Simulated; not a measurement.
# HgI3: a trial structure relaxed, part 2 of 3

Where does HgI3 go from the start given, LaBr3 type (P6_3/m, No. 176)?

DFT PBE, scalar-relativistic, plane waves, PAW.

## Step 3: Full relaxation

File input.yaml:

```yaml
crystal:
  lattice:
    - [8.9115611438, 0.0, 0.0]
    - [-4.4557805719, 7.7176383379, 0.0]
    - [0.0, 0.0, 5.0482210271]
  atoms:
    - { symbol: Hg, position: [0.3333333333, 0.6666666667, 0.25] }
    - { symbol: Hg, position: [0.6666666667, 0.3333333333, 0.75] }
    - { symbol: I, position: [0.38506, 0.29878, 0.25] }
    - { symbol: I, position: [0.08628, 0.38506, 0.75] }
    - { symbol: I, position: [0.70122, 0.08628, 0.25] }
    - { symbol: I, position: [0.61494, 0.70122, 0.75] }
    - { symbol: I, position: [0.91372, 0.61494, 0.25] }
    - { symbol: I, position: [0.29878, 0.91372, 0.75] }
basis:
  ecutwfc: 420
kpoints:
  mp_grid: { grid: [6, 6, 8] }
hamiltonian:
  xc: pbe
scf:
  occupations: { method: gaussian, width: 0.1 }
output:
  forces: true
  stress: true
  eigenvalues: true
relax:
  adjacent_minimum: "off"
  f_tol: 0.01
  max_steps: 80
  cell: { stress_tol: 0.05 }
```

Started as:

```
> dft run input.yaml --threads 1 --pin off --max-ram 2560MiB --backend cpu --events-out ev --progress --plain --runs-dir out
```

Standard output:

```text
Warning: RAYON_NUM_THREADS=1 ignored (pool sized by the plan → 1); use --threads N
Engine: dft, aarch64-unknown-linux-gnu
[... 4 set-up lines as earlier in the session ...]
  parameter kappa = 0.804
  parameter beta = 0.06672455060314922
  exchange = pbe_x(kappa = kappa, mu = beta*pi^2/3)
  correlation = pbe_c(beta = beta)
Crystal: 8 atoms, lattice volume = 347.197 Å³
Basis set: ecut = 420 eV, 6743 PW (Γ), exchange–correlation on 120×120×72 points (8 copies of the dense FFT grid, shifted against one another)
Bands: 86, of which v1, the nominal top of the filled ones, is band 71 counted from 1 (70 counted from 0)
[... 2 set-up lines as earlier in the session ...]
k-points: 40 of 288
Non-local potential: Hg, projectors of the file, l = 0: 3, l = 1: 2, l = 2: 2, l = 3: 1
Non-local potential: I, projectors of the file, l = 0: 2, l = 1: 2, l = 2: 2, l = 3: 2
PAW form: soft (Blöchl's): semilocal exchange-correlation on the pseudo side does not see the compensation charge
PAW one-centre angular grid: Hg, 590 points (default); XC on 64 Gauss nodes
PAW one-centre angular grid: I, 590 points (default); XC on 64 Gauss nodes
Initial density: superposition of atomic densities (neutral atoms: chi_scale 0, normalization atom), corrected by the library's trained network
Initial wavefunctions: pseudopotential atomic-orbital guess
Functional: x = pbe(κ = 0.804, μ = 0.2195149727645171), c = pbe(β = 0.06672455060314922)
SCF iter   1: F=—  HF=-72702.183921 eV  |F-HF|=—  |Δ(HF+E_count)|=         —  Δρ=1.92e-3  dr2=2.64e-2  ethr=1.77e-3  ⟨swp⟩=7.2  Hψ=13313  notcnv=0  defer=169
preconditioner: auto → LDOS  [metal: Δε(μ)=0.001 eV  Ē_g=9.808 eV  σ=0.100 eV  W_gap=0.00  n_scr=68 (ndim 8)  ℏωp=16.2 eV  f_vac=0.140  D(μ)=23.54/eV (n_scr^D=256)  β→1.0]
SCF iter   2: F=—  HF=-72702.181873 eV  |F-HF|=—  |Δ(HF+E_count)|=   2.05e-3  Δρ=8.02e-4  dr2=1.97e-3  ethr=1.86e-5  ⟨swp⟩=2.0  Hψ=5234  notcnv=0  defer=199
SCF iter   3: F=—  HF=-72702.181798 eV  |F-HF|=—  |Δ(HF+E_count)|=   7.50e-5  Δρ=3.82e-4  dr2=5.08e-4  ethr=1.39e-6  ⟨swp⟩=2.0  Hψ=6023  notcnv=0  defer=199
SCF iter   4: F=—  HF=-72702.181670 eV  |F-HF|=—  |Δ(HF+E_count)|=   1.28e-4  Δρ=1.35e-4  dr2=7.21e-5  ethr=3.58e-7  ⟨swp⟩=2.0  Hψ=5295  notcnv=0  defer=199
SCF iter   5: F=—  HF=-72702.181821 eV  |F-HF|=—  |Δ(HF+E_count)|=   1.51e-4  Δρ=4.78e-5  dr2=1.00e-5  ethr=5.08e-8  ⟨swp⟩=2.1  Hψ=4756  notcnv=0  defer=199
SCF iter   6: F=—  HF=-72702.181819 eV  |F-HF|=—  |Δ(HF+E_count)|=   1.93e-6  Δρ=9.83e-6  dr2=5.63e-7  ethr=7.05e-9  ⟨swp⟩=2.0  Hψ=5305  notcnv=0  defer=199
SCF iter   7: F=-72702.181819 eV  HF=-72702.181819 eV  |F-HF|=1.02e-8  |Δ(HF+E_count)|=   7.21e-8  Δρ=3.28e-6  dr2=3.42e-8  ethr=7.04e-11  ⟨swp⟩=15.3  Hψ=18332  notcnv=0
SCF 1 converged in 7 iterations: F = -72702.181819 eV  dr2 = 3.42e-8
relax step   1: F+E_penalty+E_count = -72702.18181894 eV  Δ(F+E_penalty+E_count) = +0.000e0 eV  max|allowed force component| = 1.521e-1 eV/Å  Δτ_max = 0.0000 Å  P = -2.170 GPa  Ω = 347.197 Å³  (7 SCF iters, dr2 threshold 1.00e-7 eV, accepted)
Crystal: 8 atoms, lattice volume = 321.924 Å³
Basis set: ecut = 420 eV, 6299 PW (Γ), exchange–correlation on 120×120×72 points (8 copies of the dense FFT grid, shifted against one another)
Initial density: handed on by an earlier stage of this run
Initial wavefunctions: those handed on with the density
iter 1 solved again at ethr=4.68e-5 eV; its pass at ethr=3.10e-3 eV (dr2=6.65e-2 eV) is discarded
SCF iter   1: F=—  HF=-72702.566917 eV  |F-HF|=—  |Δ(HF+E_count)|=         —  Δρ=2.48e-3  dr2=6.37e-2  ethr=4.68e-5  ⟨swp⟩=3.9  Hψ=16641  notcnv=0  defer=2
preconditioner: auto → LDOS  [metal: Δε(μ)=0.003 eV  Ē_g=10.041 eV  σ=0.100 eV  W_gap=0.02  n_scr=68 (ndim 8)  ℏωp=16.8 eV  f_vac=0.123  D(μ)=22.24/eV (n_scr^D=232)  β→1.0]
SCF iter   2: F=—  HF=-72702.553577 eV  |F-HF|=—  |Δ(HF+E_count)|=   1.33e-2  Δρ=1.62e-3  dr2=7.74e-3  ethr=4.49e-5  ⟨swp⟩=3.0  Hψ=5727  notcnv=0  defer=2
SCF iter   3: F=—  HF=-72702.552633 eV  |F-HF|=—  |Δ(HF+E_count)|=   9.44e-4  Δρ=8.61e-4  dr2=3.39e-3  ethr=5.45e-6  ⟨swp⟩=2.0  Hψ=5990  notcnv=0  defer=2
SCF iter   4: F=—  HF=-72702.551881 eV  |F-HF|=—  |Δ(HF+E_count)|=   7.52e-4  Δρ=3.02e-4  dr2=5.64e-4  ethr=2.38e-6  ⟨swp⟩=3.0  Hψ=5722  notcnv=0  defer=2
SCF iter   5: F=—  HF=-72702.551911 eV  |F-HF|=—  |Δ(HF+E_count)|=   3.03e-5  Δρ=7.66e-5  dr2=3.43e-5  ethr=3.97e-7  ⟨swp⟩=2.6  Hψ=5363  notcnv=0  defer=2
SCF iter   6: F=—  HF=-72702.551906 eV  |F-HF|=—  |Δ(HF+E_count)|=   5.46e-6  Δρ=1.27e-5  dr2=8.26e-7  ethr=2.41e-8  ⟨swp⟩=3.0  Hψ=6283  notcnv=0  defer=2
SCF iter   7: F=-72702.551906 eV  HF=-72702.551906 eV  |F-HF|=2.50e-9  |Δ(HF+E_count)|=   1.35e-7  Δρ=2.67e-6  dr2=2.61e-8  ethr=5.63e-10  ⟨swp⟩=10.7  Hψ=16385  notcnv=0
SCF 2 converged in 7 iterations: F = -72702.551906 eV  dr2 = 2.61e-8
relax step   2: F+E_penalty+E_count = -72702.55190579 eV  Δ(F+E_penalty+E_count) = -3.701e-1 eV  max|allowed force component| = 2.235e-1 eV/Å  Δτ_max = 0.0314 Å  P = -1.335 GPa  Ω = 321.924 Å³  energy of the carried Pulay correction = +3.235e-3 eV  (7 SCF iters, dr2 threshold 8.00e-7 eV, accepted)
Crystal: 8 atoms, lattice volume = 302.760 Å³
Basis set: ecut = 420 eV, 5961 PW (Γ), exchange–correlation on 120×120×72 points (8 copies of the dense FFT grid, shifted against one another)
iter 1 solved again at ethr=5.00e-5 eV; its pass at ethr=3.10e-3 eV (dr2=7.09e-2 eV) is discarded
SCF iter   1: F=—  HF=-72703.021758 eV  |F-HF|=—  |Δ(HF+E_count)|=         —  Δρ=3.53e-3  dr2=6.94e-2  ethr=5.00e-5  ⟨swp⟩=2.9  Hψ=17545  notcnv=0
preconditioner: auto → LDOS  [metal: Δε(μ)=0.003 eV  Ē_g=10.213 eV  σ=0.100 eV  W_gap=0.01  n_scr=68 (ndim 8)  ℏωp=17.3 eV  f_vac=0.108  D(μ)=16.74/eV (n_scr^D=154)  β→1.0]
SCF iter   2: F=—  HF=-72703.012580 eV  |F-HF|=—  |Δ(HF+E_count)|=   9.18e-3  Δρ=2.81e-3  dr2=2.04e-2  ethr=4.89e-5  ⟨swp⟩=2.1  Hψ=6559  notcnv=0
SCF iter   3: F=—  HF=-72703.006383 eV  |F-HF|=—  |Δ(HF+E_count)|=   6.20e-3  Δρ=7.42e-4  dr2=2.03e-3  ethr=1.43e-5  ⟨swp⟩=2.0  Hψ=5994  notcnv=0
SCF iter   4: F=—  HF=-72703.006036 eV  |F-HF|=—  |Δ(HF+E_count)|=   3.47e-4  Δρ=1.48e-4  dr2=1.13e-4  ethr=1.43e-6  ⟨swp⟩=2.0  Hψ=5977  notcnv=0
SCF iter   5: F=—  HF=-72703.006205 eV  |F-HF|=—  |Δ(HF+E_count)|=   1.69e-4  Δρ=3.54e-5  dr2=3.46e-6  ethr=7.93e-8  ⟨swp⟩=2.2  Hψ=4516  notcnv=0
SCF iter   6: F=-72703.006208 eV  HF=-72703.006208 eV  |F-HF|=2.96e-8  |Δ(HF+E_count)|=   3.27e-6  Δρ=8.04e-6  dr2=2.34e-7  ethr=5.63e-10  ⟨swp⟩=10.2  Hψ=16638  notcnv=0
SCF 3 converged in 6 iterations: F = -72703.006208 eV  dr2 = 2.34e-7
relax step   3: F+E_penalty+E_count = -72703.00620846 eV  Δ(F+E_penalty+E_count) = -4.543e-1 eV  max|allowed force component| = 3.064e-1 eV/Å  Δτ_max = 0.0980 Å  P = -0.184 GPa  Ω = 302.760 Å³  energy of the carried Pulay correction = +5.856e-3 eV  (6 SCF iters, dr2 threshold 8.00e-7 eV, accepted)
[... from here on, the SCF cycles and remarks between the steps are left out ...]
relax step   4: F+E_penalty+E_count = -72703.44518064 eV  Δ(F+E_penalty+E_count) = -4.390e-1 eV  max|allowed force component| = 2.013e-1 eV/Å  Δτ_max = 0.1167 Å  P = +1.107 GPa  Ω = 290.897 Å³  energy of the carried Pulay correction = +7.558e-3 eV  (6 SCF iters, dr2 threshold 8.00e-7 eV, accepted)
relax step   5: F+E_penalty+E_count = -72703.80298599 eV  Δ(F+E_penalty+E_count) = -3.578e-1 eV  max|allowed force component| = 8.112e-2 eV/Å  Δτ_max = 0.1188 Å  P = +1.039 GPa  Ω = 296.924 Å³  energy of the carried Pulay correction = +6.685e-3 eV  (6 SCF iters, dr2 threshold 8.00e-7 eV, accepted)
relax step   6: F+E_penalty+E_count = -72703.87342629 eV  Δ(F+E_penalty+E_count) = -7.044e-2 eV  max|allowed force component| = 2.826e-1 eV/Å  Δτ_max = 0.1842 Å  P = +0.538 GPa  Ω = 331.295 Å³  energy of the carried Pulay correction = +2.007e-3 eV  (7 SCF iters, dr2 threshold 8.00e-7 eV, accepted)
relax step   7: F+E_penalty+E_count = -72703.93419226 eV  Δ(F+E_penalty+E_count) = -6.077e-2 eV  max|allowed force component| = 9.606e-2 eV/Å  Δτ_max = 0.0830 Å  P = -0.503 GPa  Ω = 334.492 Å³  energy of the carried Pulay correction = +1.596e-3 eV  (6 SCF iters, dr2 threshold 8.00e-7 eV, accepted)
relax step   8: F+E_penalty+E_count = -72703.99104625 eV  Δ(F+E_penalty+E_count) = -5.685e-2 eV  max|allowed force component| = 4.938e-2 eV/Å  Δτ_max = 0.1708 Å  P = +0.016 GPa  Ω = 332.524 Å³  energy of the carried Pulay correction = +1.849e-3 eV  (6 SCF iters, dr2 threshold 8.00e-7 eV, accepted)
relax step   9: F+E_penalty+E_count = -72704.03225481 eV  Δ(F+E_penalty+E_count) = -4.121e-2 eV  max|allowed force component| = 5.740e-2 eV/Å  Δτ_max = 0.1957 Å  P = -0.198 GPa  Ω = 333.022 Å³  energy of the carried Pulay correction = +1.785e-3 eV  (7 SCF iters, dr2 threshold 1.52e-7 eV, accepted)
relax step  10: F+E_penalty+E_count = -72704.03687150 eV  Δ(F+E_penalty+E_count) = -4.617e-3 eV  max|allowed force component| = 1.238e-2 eV/Å  Δτ_max = 0.1348 Å  P = +0.129 GPa  Ω = 329.163 Å³  energy of the carried Pulay correction = +2.284e-3 eV  (6 SCF iters, dr2 threshold 2.06e-7 eV, accepted)
relax step  11: F+E_penalty+E_count = -72704.04054646 eV  Δ(F+E_penalty+E_count) = -3.675e-3 eV  max|allowed force component| = 6.156e-3 eV/Å  Δτ_max = 0.0351 Å  P = -0.004 GPa  Ω = 331.670 Å³  energy of the carried Pulay correction = +1.959e-3 eV  (6 SCF iters, dr2 threshold 2.72e-7 eV, accepted)
Basis set: ecut = 420 eV, 6463 PW (Γ), exchange–correlation on 144×144×60 points (8 copies of the dense FFT grid, shifted against one another)
Initial wavefunctions: pseudopotential atomic-orbital guess (no wavefunctions were taken with the density)
iter 1 solved again at ethr=1.74e-6 eV; its pass at ethr=3.10e-3 eV (dr2=2.47e-3 eV) is discarded
SCF iter   1: F=—  HF=-72703.953587 eV  |F-HF|=—  |Δ(HF+E_count)|=         —  Δρ=1.18e-3  dr2=2.11e-4  ethr=1.74e-6  ⟨swp⟩=4.2  Hψ=22645  notcnv=0
preconditioner: auto → LDOS  [metal: Δε(μ)=0.010 eV  Ē_g=10.306 eV  σ=0.100 eV  W_gap=0.06  n_scr=74 (ndim 8)  ℏωp=16.6 eV  f_vac=0.174  D(μ)=9.34/eV (n_scr^D=74)  β→1.0]
SCF iter   2: F=—  HF=-72704.041796 eV  |F-HF|=—  |Δ(HF+E_count)|=   8.82e-2  Δρ=8.03e-5  dr2=1.15e-4  ethr=1.49e-7  ⟨swp⟩=3.8  Hψ=6371  notcnv=0
SCF iter   3: F=—  HF=-72704.041449 eV  |F-HF|=—  |Δ(HF+E_count)|=   3.47e-4  Δρ=6.64e-5  dr2=1.34e-5  ethr=8.12e-8  ⟨swp⟩=2.0  Hψ=4065  notcnv=0
SCF iter   4: F=—  HF=-72704.041820 eV  |F-HF|=—  |Δ(HF+E_count)|=   3.71e-4  Δρ=2.77e-5  dr2=4.26e-6  ethr=9.47e-9  ⟨swp⟩=2.0  Hψ=5854  notcnv=0
SCF iter   5: F=—  HF=-72704.041726 eV  |F-HF|=—  |Δ(HF+E_count)|=   9.44e-5  Δρ=5.82e-6  dr2=1.23e-7  ethr=3.00e-9  ⟨swp⟩=2.0  Hψ=5976  notcnv=0
SCF iter   6: F=—  HF=-72704.041726 eV  |F-HF|=—  |Δ(HF+E_count)|=   1.82e-7  Δρ=1.21e-6  dr2=3.90e-9  ethr=8.63e-11  ⟨swp⟩=2.0  Hψ=5993  notcnv=0
SCF iter   7: F=—  HF=-72704.041726 eV  |F-HF|=—  |Δ(HF+E_count)|=   1.79e-8  Δρ=2.98e-7  dr2=5.29e-10  ethr=2.75e-12  ⟨swp⟩=2.0  Hψ=4776  notcnv=0
SCF iter   8: F=-72704.041726 eV  HF=-72704.041726 eV  |F-HF|=4.37e-11  |Δ(HF+E_count)|=  4.07e-10  Δρ=6.23e-8  dr2=3.24e-11  ethr=1.00e-12  ⟨swp⟩=9.5  Hψ=14648  notcnv=0
SCF 12 converged in 8 iterations: F = -72704.041726 eV  dr2 = 3.24e-11
relax step  12: F+E_penalty+E_count = -72704.04172586 eV  Δ(F+E_penalty+E_count) = -1.179e-3 eV  max|allowed force component| = 5.943e-3 eV/Å  Δτ_max = 0.0000 Å  P = +0.006 GPa  Ω = 331.670 Å³  stress off target by 2.12e-2 GPa  SCF on the basis re-selected at this cell (its energy is not comparable with the rows above)  (8 SCF iters)
basis re-selected at this cell: Δ(F+E_penalty+E_count) = -1.179e-3 eV, ΔP = +0.010 GPa vs the last step (what re-selecting the basis moved, of the pressure what is left beyond the Pulay correction that the steps carried, after the strain that the cell walked since its last selection, with what the two solves' SCF thresholds leave and, on support functions, any second-order correction that the steps lacked; it is no measure of the basis error at this ecutwfc). The dense FFT grid was sized anew with the basis: this SCF ran on 72×72×30 points, the steps before it on 60×60×36, so part of this shift can come from that change (see relax.cell in the input reference). This SCF's stress stands 2.12e-2 GPa from its target on what of the cell is left free (relax.cell.stress_tol is 5.00e-2 GPa) and its largest allowed force component is 5.94e-3 eV/Å (relax.f_tol is 1.00e-2 eV/Å): within both
SCF converged after 8 iterations
Free energy (F): -72704.041726 eV
Harris-Foulkes:  -72704.041726 eV  (|F-HF|=4.37e-11)
Internal energy: -72703.994987 eV  (E = F + TS)
E sigma→0 (E₀):  -72704.018356 eV
Entropy (-TS):   -0.046739 eV (-5.842 meV/atom)
Fermi energy:    5.145593 eV
--- Per-component energies (eV) ---
  E_band       = -3449.351698
  E_kinetic    = 2332.362171
  E_local      = -21373.445360  (includes V_loc(G=0)·N_el)
  E_nonlocal   = -402.129477
  E_hartree    = 10324.959581
  E_xc         = -1203.304507
  E_vxc        = -1287.886130  (∫ρ·V_xc dr)
  E_paw        = -48779.197847  (= ΣΔE_a)
  E_vpaw       = -3368.173840  (= ΣTr[D̂ρ^β])
  E_aug_tail   = 0.001816  (compensation charges beyond the density's cutoff)
  E_ewald      = -13603.241364
  E_smearing   = -0.046739  (= −TS)
  E_closure    = 0.000000  (closes the sum)
  Σ components = -72704.041726   (vs F -72704.041726, Δ=0.00e0)
--- Forces (eV/Å), atoms counted from 1 ---
  atom   1  Hg     0.00000000    -0.00000000    -0.00000000
  atom   2  Hg     0.00000000     0.00000000     0.00000000
  atom   3  I     -0.00578894    -0.00185937    -0.00000000
  atom   4  I     -0.00128420    -0.00594305    -0.00000000
  atom   5  I      0.00450473    -0.00408368     0.00000000
  atom   6  I      0.00578894     0.00185937     0.00000000
  atom   7  I      0.00128420     0.00594305     0.00000000
  atom   8  I     -0.00450473     0.00408368     0.00000000
  max |Σ_I F_I| component: 8.67e-19 eV/Å
--- Stress (GPa, compression-positive) ---
        0.019524      -0.000000      -0.000000
        0.000000       0.019524      -0.000000
       -0.000000      -0.000000      -0.021189
  P = ⅓ Tr σ = 0.0060 GPa (0.060 kbar)
--- Band table (eV; the first three rows and the last of 40) ---
  k-point 0: bands = ["-108.8213", "-108.8213", "-57.2976", "-57.2976", "-57.2904", "-57.2904", "-57.2904", "-57.2904", "-39.1486", "-39.1482", "-39.1480", "-39.1480", "-39.1478", "-39.1478", "-39.1424", "-39.1421", "-39.1421", "-39.1417", "-39.1417", "-39.1417", "-39.1194", "-39.1190", "-39.1190", "-39.1180", "-39.1180", "-39.1175", "-39.0915", "-39.0915", "-39.0910", "-39.0909", "-39.0909", "-39.0897", "-39.0890", "-39.0885", "-39.0885", "-39.0883", "-39.0881", "-39.0881", "-7.2451", "-6.7080", "-6.7080", "-6.6692", "-6.4149", "-6.4149", "-1.0857", "-0.9934", "-0.8934", "-0.8934", "-0.8929", "-0.8929", "-0.7508", "-0.7508", "-0.7036", "-0.7036", "0.7196", "1.3037", "2.8764", "2.8764", "2.9118", "2.9118", "3.0518", "3.7174", "4.0489", "4.0489", "4.4767", "4.6741", "4.6741", "5.0170", "5.0170", "5.1057", "5.1057", "5.6153", "6.1681", "7.2299", "10.1864", "10.1864", "10.3936", "11.0498", "11.0498", "11.4615", "11.5916", "11.7321", "11.8488", "11.8488", "12.4998", "13.7662"]
  k-point 1: bands = ["-108.8213", "-108.8213", "-57.2977", "-57.2977", "-57.2904", "-57.2904", "-57.2904", "-57.2904", "-39.1484", "-39.1481", "-39.1479", "-39.1479", "-39.1477", "-39.1477", "-39.1424", "-39.1421", "-39.1421", "-39.1417", "-39.1417", "-39.1417", "-39.1193", "-39.1190", "-39.1190", "-39.1181", "-39.1181", "-39.1176", "-39.0915", "-39.0915", "-39.0910", "-39.0909", "-39.0909", "-39.0898", "-39.0890", "-39.0885", "-39.0885", "-39.0883", "-39.0881", "-39.0881", "-7.1809", "-6.6712", "-6.6712", "-6.6360", "-6.3980", "-6.3980", "-1.0172", "-0.9410", "-0.9209", "-0.9209", "-0.9079", "-0.9079", "-0.7340", "-0.7340", "-0.6986", "-0.6986", "0.7707", "1.1621", "2.8012", "2.8012", "3.0523", "3.0523", "3.1450", "3.5563", "3.6816", "4.0413", "4.0413", "4.5270", "4.5270", "4.6030", "4.6030", "5.1122", "5.1122", "5.5300", "6.7879", "7.0043", "10.4185", "10.6921", "10.6921", "11.0117", "11.1174", "11.1174", "11.5613", "12.0756", "12.0756", "12.3148", "12.8671", "13.4333"]
  k-point 2: bands = ["-108.8213", "-108.8213", "-57.2978", "-57.2978", "-57.2904", "-57.2904", "-57.2904", "-57.2904", "-39.1481", "-39.1478", "-39.1475", "-39.1475", "-39.1474", "-39.1474", "-39.1424", "-39.1421", "-39.1421", "-39.1419", "-39.1418", "-39.1418", "-39.1192", "-39.1189", "-39.1189", "-39.1183", "-39.1183", "-39.1179", "-39.0914", "-39.0914", "-39.0909", "-39.0909", "-39.0908", "-39.0899", "-39.0889", "-39.0884", "-39.0884", "-39.0884", "-39.0881", "-39.0881", "-7.0077", "-6.5752", "-6.5752", "-6.5642", "-6.3612", "-6.3612", "-0.9586", "-0.9586", "-0.9163", "-0.9163", "-0.8542", "-0.8116", "-0.7230", "-0.7230", "-0.7047", "-0.7047", "0.8195", "0.9122", "2.5467", "2.5467", "2.5681", "3.2723", "3.3318", "3.3318", "3.4154", "3.7475", "3.7475", "4.0181", "4.0181", "4.6552", "4.6552", "4.9946", "4.9946", "5.2697", "6.3718", "7.2232", "9.8795", "10.5675", "10.5675", "11.1265", "11.1265", "11.3727", "12.1856", "12.8247", "13.0056", "13.0056", "13.2661", "13.2661"]
  k-point 39: bands = ["-108.8213", "-108.8213", "-57.2980", "-57.2980", "-57.2904", "-57.2904", "-57.2904", "-57.2904", "-39.1475", "-39.1475", "-39.1471", "-39.1471", "-39.1470", "-39.1470", "-39.1423", "-39.1423", "-39.1420", "-39.1420", "-39.1420", "-39.1420", "-39.1187", "-39.1187", "-39.1187", "-39.1187", "-39.1186", "-39.1186", "-39.0912", "-39.0912", "-39.0911", "-39.0911", "-39.0904", "-39.0904", "-39.0886", "-39.0886", "-39.0883", "-39.0883", "-39.0882", "-39.0882", "-6.5915", "-6.5915", "-6.3785", "-6.3785", "-6.3706", "-6.3706", "-0.8756", "-0.8756", "-0.8502", "-0.8502", "-0.8241", "-0.8241", "-0.8027", "-0.8027", "-0.6479", "-0.6479", "0.5895", "0.5895", "2.2264", "2.2264", "2.6609", "2.6609", "2.6776", "2.6776", "3.6712", "3.6712", "3.7526", "3.7526", "4.5690", "4.5690", "4.7261", "4.7261", "4.7478", "4.7478", "6.3736", "6.3736", "10.0155", "10.0155", "10.4185", "10.4185", "11.4802", "11.4802", "12.5089", "12.5089", "12.6425", "12.6425", "12.7274", "12.7274"]
--- Relaxed structure (11 steps of the walk, 11 accepted, 1 SCFs on fresh bases) ---
  F+E_penalty+E_count = -72704.04172586 eV   max|allowed force component| = 5.943e-3 eV/Å   (the final SCF, on the basis selected at the relaxed cell)
  cell:  # Å, volume = 331.6697 Å³
    - [9.646993093932764, 9.94207592845986e-18, 5.901360835870486e-33]
    - [-4.823496546966382, 8.354541089478811, -4.572014945073662e-33]
    - [3.1124508831837086e-33, -1.0605388194551891e-33, 4.115203023769515]
  atoms:
    - { symbol: Hg, position: [0.3333333333333333, 0.6666666666666667, 0.24999999999999997] }
    - { symbol: Hg, position: [0.6666666666666667, 0.3333333333333333, 0.7499999999999999] }
    - { symbol: I, position: [0.39370992522645387, 0.19610589121239347, 0.24999999999999997] }
    - { symbol: I, position: [0.19760403401406026, 0.3937099252264538, 0.7499999999999999] }
    - { symbol: I, position: [0.8038941087876067, 0.1976040340140603, 0.24999999999999997] }
    - { symbol: I, position: [0.6062900747735464, 0.8038941087876064, 0.7499999999999999] }
    - { symbol: I, position: [0.8023959659859399, 0.6062900747735461, 0.24999999999999997] }
    - { symbol: I, position: [0.19610589121239336, 0.8023959659859395, 0.7499999999999999] }
```

Run time: 32 min. Hardware: 1 thread of Arm Neoverse N1, shared host; peak memory 1.1 GiB.

Relaxation path:

```csv
step,energy from step 1 (eV/cell),largest force component (eV/Å),pressure (GPa),volume (Å³)
1,0.0000,0.1521,-2.17,347.20
2,-0.3701,0.2235,-1.34,321.92
3,-0.8244,0.3064,-0.18,302.76
4,-1.2634,0.2013,1.11,290.90
5,-1.6212,0.0811,1.04,296.92
6,-1.6916,0.2826,0.54,331.29
7,-1.7524,0.0961,-0.50,334.49
8,-1.8092,0.0494,0.02,332.52
9,-1.8504,0.0574,-0.20,333.02
10,-1.8551,0.0124,0.13,329.16
11,-1.8587,0.0062,0.00,331.67
12,-1.8599,0.0059,0.01,331.67
```

Step 1 is the start. Step 12 repeats the geometry before it on a plane-wave basis chosen anew for that cell, so its energy need not be comparable with the rows above.

|  | before | after | change |
| --- | --- | --- | --- |
| a (Å) | 8.912 | 9.647 | +8.3 % |
| b (Å) | 8.912 | 9.647 | +8.3 % |
| c (Å) | 5.048 | 4.115 | -18.5 % |
| volume (Å³/atom) | 43.40 | 41.46 | -4.5 % |
| shortest distance (Å) | 3.463 | 3.072 | -11.3 % |
| space group (0.01 Å) | P6_3/m | P6_3/m | same |

Forces and stress were held to the start's 12 operations: a distortion of lower symmetry was not tested.

(Continued in part 3 of 3.)
